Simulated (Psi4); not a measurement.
# SnNH3O (SMILES [NH2][Sn][OH]), step by step, part 2 of 3

Psi4 1.11. Earlier steps stand in the parts before.

## 3. A geometry optimisation at PBE0-D4/def2-TZVP (density fitting, core potential) (run 2)

File h3nosn.dat:

```
memory 3300 mb

molecule {
  0 1
  N     -0.754717     0.035306    -0.789404
  Sn     0.720533    -1.270878    -0.173241
  O      1.369149    -0.146757     1.391857
  H     -1.368261    -0.136978    -1.591857
  H     -0.985035     0.935820    -0.356038
  H      0.871207     0.689068     1.484665
  symmetry c1
}

set {
  basis                   def2-TZVP
  reference               rks
  scf_type                df
  geom_maxiter            50
  max_force_g_convergence 0.0002
}

energy_value, wavefunction = optimize("pbe0-d4", return_wfn=True)
print_variables()
```

The run is started by

```
$ psi4 h3nosn.dat h3nosn.out -n 2
```

h3nosn.out:

```text
Psi4 1.11 release

gradient() will perform analytic gradient computation.

   => Loading Basis Set <=

    Name: DEF2-TZVP
    Role: ORBITAL
    Keyword: BASIS

    !!!  WARNING: ECP capability is in beta. Please check occupations closely.  !!!

   => PBE0-D4(BJ,EEQ)ATM: Empirical Dispersion <=

        a1 =       0.400856
        a2 =       5.029288
       alp =      16.000000
        s6 =       1.000000
        s8 =       1.200655
        s9 =       1.000000
        ga =       3.000000
        gc =       2.000000
        wf =       6.000000

         ---------------------------------------------------------
                                   SCF
                              RKS Reference
                        2 Threads,   3147 MiB Core
         ---------------------------------------------------------

  ==> Geometry <==

    Molecular point group: c1
    Full point group: C1

    Geometry (in Angstrom), charge = 0, multiplicity = 1:

       Center              X                  Y                   Z               Mass
    ------------   -----------------  -----------------  -----------------  -----------------
         N           -1.383990891554     1.034068945311    -0.723813884611    14.003074004430
         SN           0.091259108446    -0.272115054689    -0.107650884611   119.902201630000
         O            0.739875108446     0.852005945311     1.457447115389    15.994914619570
         H           -1.997534891554     0.861784945311    -1.526266884611     1.007825032230
         H           -1.614308891554     1.934582945311    -0.290447884611     1.007825032230
         H            0.241933108446     1.687830945311     1.550255115389     1.007825032230

  Running in c1 symmetry.

  Rotational constants: A =      0.31186  B =      0.21168  C =      0.12609 [cm^-1]
  Rotational constants: A =   9349.36384  B =   6345.89990  C =   3780.12939 [MHz]
  Nuclear repulsion =  123.796871657068834

  Charge       = 0
  Multiplicity = 1
  Electrons    = 40
  Nalpha       = 20
  Nbeta        = 20

  ==> Algorithm <==

  SCF Algorithm Type is DF.
  DIIS enabled.
  MOM disabled.
  Fractional occupation disabled.
  Guess Type is SAD.
  Energy threshold   = 1.00e-08
  Density threshold  = 1.00e-08
  Integral threshold = 1.00e-12

  ==> Primary Basis <==

  Basis Set: DEF2-TZVP
    Blend: DEF2-TZVP
    Number of shells: 50
    Number of basis functions: 130
    Number of Cartesian functions: 149
    Spherical Harmonics?: true
    Max angular momentum: 3

  Core potential: DEF2-TZVP
    Number of shells: 4
    Number of ECP primitives: 18
    Number of ECP core electrons: 28
    Max angular momentum: 3

  ==> DFT Potential <==

   => LibXC <=

    Version 7.1.2

   => Composite Functional: PBE0-D4BJEEQATM <=

    PBE0-d4bjeeqatm Hyb-GGA Exchange-Correlation Functional

    Deriv               =              1
    GGA                 =           TRUE
    Meta                =          FALSE

    Exchange Hybrid     =           TRUE
    MP2 Hybrid          =          FALSE

   => Exchange Functionals <=

    0.7500   Perdew, Burke & Ernzerhof

   => Exact (HF) Exchange <=

    0.2500               HF

   => Correlation Functionals <=

    1.0000   Perdew, Burke & Ernzerhof

   => LibXC Density Thresholds  <==

    XC_HYB_GGA_XC_PBEH:  1.00E-15

   => Molecular Quadrature <=

    Radial Scheme          =       TREUTLER
    Pruning Scheme         =           NONE
    Nuclear Scheme         =       TREUTLER

    Blocking Scheme        =         OCTREE
    BS radius alpha        =              1
    Pruning alpha          =              1
    Radial Points          =             75
    Spherical Points       =            302
    Total Points           =         130951
    Total Blocks           =           1036
    Max Points             =            256
    Max Functions          =            127
    Weights Tolerance      =       1.00E-15

   => Loading Basis Set <=

    Name: (DEF2-TZVP AUX)
    Role: JKFIT
    Keyword: DF_BASIS_SCF

  ==> Integral Setup <==

  DFHelper Memory: AOs need 0.059 GiB; user supplied 1.923 GiB.
  SCF_SUBTYPE=INCORE selected. In-core MEM_DF algorithm will be used.
  Using in-core AOs.

  ==> MemDFJK: Density-Fitted J/K Matrices <==

    J tasked:                   Yes
    K tasked:                   Yes
    wK tasked:                   No
    Memory [MiB]:              1968
    Algorithm:                 Core
    Schwarz Cutoff:           1E-12
    Mask sparsity (%):       1.5976
    Fitting Condition:        1E-10

   => Auxiliary Basis Set <=

  Basis Set: (DEF2-TZVP AUX)
    Blend: DEF2-UNIVERSAL-JKFIT
    Number of shells: 114
    Number of basis functions: 426
    Number of Cartesian functions: 555
    Spherical Harmonics?: true
    Max angular momentum: 5

  Cached 100.0% of DFT collocation blocks in 0.382 [GiB].

  Minimum eigenvalue in the overlap matrix is 2.6898559603E-03.
  Reciprocal condition number of the overlap matrix is 4.4245324512E-04.
    Using symmetric orthogonalization.

  ==> Pre-Iterations <==

  SCF Guess: Superposition of Atomic Densities via on-the-fly atomic UHF (no occupation information).

 WARNING: Atomic UHF is not converging! Try casting from a smaller basis or call Rob at CCMST.
   -------------------------
    Irrep   Nso     Nmo
   -------------------------
     A        130     130
   -------------------------
    Total     130     130
   -------------------------

  ==> Iterations <==

                           Total Energy        Delta E     RMS |[F,P]|

[... 2 lines left out ...]
   @DF-RKS iter   2:  -343.73772328358677    1.68624e+00   1.60284e-02 ADIIS/DIIS
[... 3 lines left out ...]
   @DF-RKS iter   6:  -346.04598937139662   -1.68077e-03   1.24137e-04 ADIIS/DIIS
[... 3 lines left out ...]
   @DF-RKS iter  10:  -346.04611282821736   -1.05894e-08   1.33438e-07 DIIS
[... 3 lines left out ...]
  Energy and wave function converged.
[... 38 lines left out ...]
    One-Electron Energy =                -803.8490787440514396
[... 3 lines left out ...]
    VV10 Nonlocal Energy =                  0.0000000000000000
[... 17 lines left out ...]
 Dipole Z            :         -8.1267509            7.4797261           -0.6470248
[... 137 lines left out ...]
	   Step    Total Energy     Delta E     Max Force     RMS Force      Max Disp      RMS Disp   ~
[... 144 lines left out ...]
                           Total Energy        Delta E     RMS |[F,P]|
[... 4 lines left out ...]
   @DF-RKS iter   3:  -346.04794708025031   -7.97710e-04   5.26155e-05 DIIS
[... 3 lines left out ...]
   @DF-RKS iter   7:  -346.04796365644034   -7.07570e-09   2.76173e-07 DIIS
[... 9 lines left out ...]
    Final Occupation by Irrep:
[... 11 lines left out ...]
    Two-Electron Energy =                 363.7404332524945971
[... 3 lines left out ...]
    Total Energy =                       -346.0479636569457398
[... 60 lines left out ...]
    Weights Tolerance      =       1.00E-15
[... 58 lines left out ...]
	  Convergence Criteria              o    2.00e-04 *             o             o             o
[... 112 lines left out ...]
   @DF-RKS iter   1:  -346.04815128410132   -5.29601e-03   5.47870e-05 DIIS
[... 3 lines left out ...]
   @DF-RKS iter   5:  -346.04817287023258   -5.70482e-08   1.75720e-06 DIIS
[... 3 lines left out ...]
   @DF-RKS iter   9:  -346.04817289266452   -5.68434e-13   2.34716e-09 DIIS
[... 17 lines left out ...]
    Nuclear Repulsion Energy =            126.3464772622103993
[... 3 lines left out ...]
    Empirical Dispersion Energy =          -0.0032047414796042
[... 17 lines left out ...]
 Dipole Y            :        -23.0612016           23.2371753            0.1759738
[... 96 lines left out ...]
	Measures of convergence in internal coordinates in au.
[... 99 lines left out ...]
                           Total Energy        Delta E     RMS |[F,P]|
[... 4 lines left out ...]
   @DF-RKS iter   3:  -346.04820821865542   -4.65363e-06   3.91177e-06 DIIS
[... 3 lines left out ...]
   @DF-RKS iter   7:  -346.04820832159203   -5.47971e-11   1.99390e-08 DIIS
[... 14 lines left out ...]
  @DF-RKS Final Energy:  -346.04820832159504
[... 6 lines left out ...]
    DFT Exchange-Correlation Energy =     -26.3386891690657805
[... 17 lines left out ...]
 Dipole X            :          8.8016085           -9.4626387           -0.6610302
[... 95 lines left out ...]
	                                 ==> Convergence Check <==
[... 81 lines left out ...]
    Weights Tolerance      =       1.00E-15
[... 34 lines left out ...]
   @DF-RKS iter   2:  -346.04821693019039    2.51662e-06   2.85373e-05 DIIS
[... 3 lines left out ...]
   @DF-RKS iter   6:  -346.04822201270599   -4.43941e-09   1.20466e-07 DIIS
[... 30 lines left out ...]
    Final Occupation by Irrep:
[... 11 lines left out ...]
    Two-Electron Energy =                 362.9481092602717922
[... 3 lines left out ...]
    Total Energy =                       -346.0482220128052973
[... 60 lines left out ...]
    Weights Tolerance      =       1.00E-15
[... 1 line left out ...]
  -Total Gradient:
     Atom            X                  Y                   Z
    ------   -----------------  -----------------  -----------------
       1       -0.000092418371     0.000140511242     0.000005185464
       2        0.000024479940    -0.000005836617     0.000021645571
       3       -0.000009896269    -0.000033856836    -0.000035818310
       4       -0.000007746145    -0.000033763540    -0.000032912416
       5        0.000025973082     0.000011556953     0.000036676555
       6       -0.000032147615     0.000007183499    -0.000029684056

	total time  =         16 seconds =       0.27 minutes

    			-----------------------------------------

    			 OPTKING 3.0: for geometry optimizations

    			        with contributions from

    			-----------------------------------------

	                            ===> Fragment 1 <==

	 Z (Atomic Numbers)          Masses                          Geom
	       7.000000            14.003074         -2.56399189  1.90975505 -1.34678855
	      50.000000            119.902202         0.16823889 -0.50122991 -0.19800330
	       8.000000            15.994915          1.37234339  1.56292986  2.69015901
	       1.000000             1.007825         -3.69284963  1.56419902 -2.84325285
	       1.000000             1.007825         -2.99961007  3.58548196 -0.54629858
	       1.000000             1.007825          0.52178490  3.14263000  2.96422687

	 - Coordinate -           - BOHR/RAD -       - ANG/DEG -
	 R(1,2)           =         3.820686           2.021820
	 R(1,4)           =         1.906078           1.008653
	 R(1,5)           =         1.907514           1.009413
[... 9 lines of this table left out ...]
	 D(3,2,1,5)       =         0.000029           0.001664

	        --- Internal Coordinate Step in ANG or DEG, aJ/ANG or AJ/DEG ---
	-------------------------------------------------------------------------------
	           Coordinate      Previous         Force          Change          New
	           ----------      --------        ------          ------        ------
	               R(1,2)       2.02182       -0.00034       -0.00019       2.02163
	               R(1,4)       1.00865       -0.00023       -0.00003       1.00862
	               R(1,5)       1.00941        0.00002        0.00000       1.00942
[... 9 lines of this table left out ...]
	           D(3,2,1,5)       0.00166       -0.00000       -0.00383      -0.00217
	-------------------------------------------------------------------------------

	                                 ==> Convergence Check <==

	Measures of convergence in internal coordinates in au.

	Criteria marked as inactive (o), active & met (*), and active & unmet ( ).

	----------------------------------------------------------------------------------------------
	   Step    Total Energy     Delta E     Max Force     RMS Force      Max Disp      RMS Disp
	----------------------------------------------------------------------------------------------
	  Convergence Criteria              o    2.00e-04 *             o             o             o
	----------------------------------------------------------------------------------------------
	     5    -346.04822201   -1.37e-05 o    9.00e-05 *    4.55e-05 o    9.37e-04 o    3.54e-04 o  ~
	----------------------------------------------------------------------------------------------

Next Geometry in Ang
	Fragment 1 (Ang)

	    N  -1.3570231916   1.0104448495  -0.7129839843
	   Sn   0.0887662230  -0.2650324230  -0.1048376053
	    O   0.7264180682   0.8270156768   1.4237219188
	    H  -1.9543203839   0.8277017113  -1.5049194920
	    H  -1.5878146647   1.8972410880  -0.2896056492
	    H   0.2770284272   1.6631573606   1.5696549458

    Final optimized geometry and variables:
    Molecular point group: c1
    Full point group: C1

    Geometry (in Angstrom), charge = 0, multiplicity = 1:

    N           -1.356806074433     1.010598852969    -0.712689809429
    SN           0.089028186459    -0.265239445375    -0.104778831841
    O            0.726212847754     0.827066865814     1.423570839069
    H           -1.954171867309     0.827738472377    -1.504584610972
    H           -1.587325290247     1.897355340894    -0.289088760810
    H            0.276116676022     1.663008176541     1.568601307723

  Variable Map:
  ----------------------------------------------------------------------------
  "CURRENT ENERGY"                                  =>    -346.048222012805
  "CURRENT REFERENCE ENERGY"                        =>    -346.048222012805
  "DD SOLVATION ENERGY"                             =>       0.000000000000
  "DFT FUNCTIONAL TOTAL ENERGY"                     =>    -346.045019504941
  "DFT TOTAL ENERGY"                                =>    -346.048222012805
  "DFT VV10 ENERGY"                                 =>       0.000000000000
  "DFT XC ENERGY"                                   =>     -26.338329408821
  "DISPERSION CORRECTION ENERGY"                    =>      -0.003202507865
  "GRID ELECTRONS ALPHA"                            =>      20.000012993344
  "GRID ELECTRONS BETA"                             =>      20.000012993344
  "GRID ELECTRONS TOTAL"                            =>      40.000025986688
  "NUCLEAR REPULSION ENERGY"                        =>     126.400110546477
  "ONE-ELECTRON ENERGY"                             =>    -809.054909902869
  "OPTIMIZATION ITERATIONS"                         =>       5.000000000000
  "PBE0-D4(BJ,EEQ)ATM DISPERSION CORRECTION ENERGY" =>      -0.003202507865
  "PCM POLARIZATION ENERGY"                         =>       0.000000000000
  "PE ENERGY"                                       =>       0.000000000000
  "SCF ITERATION ENERGY"                            =>    -346.048222012805
  "SCF ITERATIONS"                                  =>       8.000000000000
  "SCF TOTAL ENERGY"                                =>    -346.048222012805
  "TWO-ELECTRON ENERGY"                             =>     362.948109260272
  "XC GRID RADIAL POINTS"                           =>      75.000000000000
  "XC GRID SPHERICAL POINTS"                        =>     302.000000000000
  "XC GRID TOTAL POINTS"                            =>  130887.000000000000

  Array Variable Map:
  ----------------------------------------------------------------------------
  "-D GRADIENT"                                     =>      -0.000097187682 ... 0.000017733913 6 by 3
  "CURRENT DIPOLE"                                  =>      -0.656667630851 ... -0.570768623173 1 by 3
  "CURRENT GRADIENT"                                =>      -0.000092418371 ... -0.000029684056 6 by 3
  "DFT TOTAL GRADIENT"                              =>      -0.000092418371 ... -0.000029684056 6 by 3
  "DISPERSION CORRECTION GRADIENT"                  =>      -0.000097187682 ... 0.000017733913 6 by 3
  "PBE0-D4(BJ,EEQ)ATM DISPERSION CORRECTION GRADIENT" =>      -0.000097187682 ... 0.000017733913 6 by 3
  "SCF DIPOLE"                                      =>      -0.656667630851 ... -0.570768623173 1 by 3
  "SCF TOTAL ENERGIES"                              =>    -346.047567386509 ... -346.048222012805 1 by 9
  "SCF TOTAL GRADIENT"                              =>      -0.000092418371 ... -0.000029684056 6 by 3

    Psi4 run time: 0:04:43.44

[set-up sections that repeat, and orbital energies of the middle runs, are left out above]
```

On the terminal:

```text
Optimizer: Optimization complete!
```

Wall time 4.8 min (2 threads of Intel Xeon at 2.50GHz (Skylake/Cascade Lake), shared host); peak memory 0.82 GiB.

The path in brief:

```csv
step,energy from the first frame kept (eV),largest force (eV/Å)
0,0.0000,1.0147
1,-0.0504,0.4324
2,-0.0561,0.0974
3,-0.0570,0.0389
4,-0.0574,0.0087
```

After the run. Bond lengths: N1–Sn2 2.022 Å, Sn2–O3 1.984 Å, N1–H4 1.009 Å, N1–H5 1.009 Å, O3–H6 0.960 Å. Angles: N1–Sn2–O3 96.5°, Sn2–N1–H4 123.0°, Sn2–N1–H5 126.3°, Sn2–O3–H6 116.4°, H4–N1–H5 110.7°.

(Part 2 of 3 ends here.)
